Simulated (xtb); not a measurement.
# CH9FGe3 (SMILES F[CH2][GeH]([GeH3])[GeH3]): GFN2-xTB (hess scc accuracy 0.3)

We compute the harmonic vibrations of CH9FGe3. 

Program for the calculation: xtb 6.7.1.

6 further runs of the same task are left out: 6 set aside as unsound or not needed.

## Step 1: The structure to begin with

CH9FGe3: 14 atoms, total charge 0, spin state singlet. As SMILES, `F[CH2][GeH]([GeH3])[GeH3]`. The shape was relaxed beforehand at GFN2-xTB. This is one conformer, not always the lowest.

Bond lengths: F1–C2 1.384 Å, C2–Ge3 1.999 Å, Ge3–Ge4 2.397 Å, Ge3–Ge5 2.397 Å, C2–H6 1.092 Å, C2–H7 1.092 Å, Ge3–H8 1.528 Å, Ge4–H9 1.497 Å, Ge4–H10 1.501 Å, Ge4–H11 1.501 Å, Ge5–H12 1.501 Å, Ge5–H13 1.501 Å, Ge5–H14 1.497 Å. Some angles: F1–C2–Ge3 105.8°, C2–Ge3–Ge4 108.3°, C2–Ge3–Ge5 108.2°, Ge4–Ge3–Ge5 118.1°, F1–C2–H6 106.9°, F1–C2–H7 106.9°, Ge3–C2–H6 113.8°, Ge3–C2–H7 113.8°, C2–Ge3–H8 103.9°, Ge4–Ge3–H8 108.7°.

## Step 2: Vibrational wavenumbers at GFN2-xTB (hess scc accuracy 0.3)

File .CHRG:

```
0
```

File .UHF:

```
0
```

File detailed.inp:

```
$hess
   sccacc=0.3
$end
```

File mol.coord:

```
$coord
     -0.203712476235      4.464213407771     -0.280133000715  f
     -1.654115071407      3.025168066607      1.352911624403  c
     -0.647741423738     -0.562288008382      0.729358695061  ge
     -1.849304882820     -1.660011016916     -3.497675186809  ge
      3.701538841133     -1.036061245087      1.902141625265  ge
     -3.629974912794      3.425071909100      0.910394457800  h
     -1.238904447305      3.685929703344      3.263613709012  h
     -2.276231808895     -2.072009106607      2.576131344874  h
     -0.464910421180     -0.205224257134     -5.490750433190  h
     -4.607190086360     -1.202735089279     -3.980141163687  h
     -1.415291483777     -4.394406924727     -4.110721238898  h
      4.624140929698     -3.711705567684      1.725565616180  h
      4.180584413726     -0.243377827591      4.583474023496  h
      5.481093932693      0.487398162063      0.315773235425  h
$end
```

Started as:

```console
$ xtb mol.coord --input detailed.inp --gfn 2 --hess > xtb.out 2> xtb.err
```

Standard output:

```text
* xtb version 6.7.1
[...]
          :  # basis functions                  47          :
[...]
          :  # electrons                        32          :
[...]
          :  Hamiltonian                  GFN2-xTB          :
[...]
          :  net charge                          0          :
          :  unpaired electrons                  0          :
[...]
   *** convergence criteria satisfied after 12 iterations ***
[...]
         ::                     SUMMARY                     ::
         :::::::::::::::::::::::::::::::::::::::::::::::::::::
         :: total energy             -17.235070486407 Eh    ::
         :: gradient norm              0.000047520000 Eh/a0 ::
         :: HOMO-LUMO gap              5.657136841706 eV    ::
         ::.................................................::
         :: SCC energy               -17.330383527145 Eh    ::
         :: -> isotropic ES            0.005856812714 Eh    ::
         :: -> anisotropic ES          0.001651063105 Eh    ::
         :: -> anisotropic XC          0.000603513620 Eh    ::
         :: -> dispersion             -0.009563553020 Eh    ::
         :: repulsion energy           0.095313040738 Eh    ::
         :: add. restraining           0.000000000000 Eh    ::
         :: total charge               0.000000000000 e     ::
         :::::::::::::::::::::::::::::::::::::::::::::::::::::
[...]
        16        2.0000           -0.4003665             -10.8945 (HOMO)
        17                         -0.1924702              -5.2374 (LUMO)
[...]
     #   Z          covCN         q      C6AA      α(0)
     1   9 f        0.802    -0.246    11.724     4.045
     2   6 c        3.512     0.039    21.320     6.824
     3  32 ge       3.732     0.117   169.415    23.366
     4  32 ge       3.764     0.084   170.075    23.408
     5  32 ge       3.764     0.084   170.074    23.408
     6   1 h        0.924     0.044     2.391     2.418
     7   1 h        0.924     0.044     2.391     2.418
     8   1 h        0.931    -0.051     4.117     3.173
     9   1 h        0.938    -0.011     3.257     2.822
    10   1 h        0.938    -0.023     3.492     2.922
    11   1 h        0.938    -0.024     3.497     2.924
    12   1 h        0.938    -0.024     3.498     2.924
    13   1 h        0.938    -0.023     3.490     2.921
    14   1 h        0.939    -0.011     3.253     2.820
[...]
molecular dipole:
                 x           y           z       tot (Debye)
 q only:       -0.156      -0.630       0.228
   full:       -0.405      -0.336       0.449       1.758
molecular quadrupole (traceless):
[...]
          | TOTAL ENERGY              -17.235070488057 Eh   |
          | TOTAL ENTHALPY            -17.143699896138 Eh   |
          | TOTAL FREE ENERGY         -17.196836189084 Eh   |
          | GRADIENT NORM               0.000046812820 Eh/α |
[...]
```

Standard error:

```text
normal termination of xtb
```

Wall time 0.72 s (1 thread of Intel Xeon at 2.70GHz, shared host).

## Step 3: Summary of results

At GFN2-xTB (hess scc accuracy 0.3):

```
                      quantity                value
                  total energy         -17.23507 Eh
                 dipole moment               1.76 D
                   HOMO energy            -10.89 eV
                   LUMO energy             -5.24 eV
                 HOMO–LUMO gap              5.66 eV
             dispersion energy        -25.11 kJ/mol
mean polarisability (D4 model)          106.4 bohr³
    lowest harmonic wavenumber  9i cm⁻¹ (imaginary)
   highest harmonic wavenumber            2943 cm⁻¹
```

1 mode is imaginary (lowest 9i cm⁻¹); so small a value may be numerical noise or a very soft motion. 
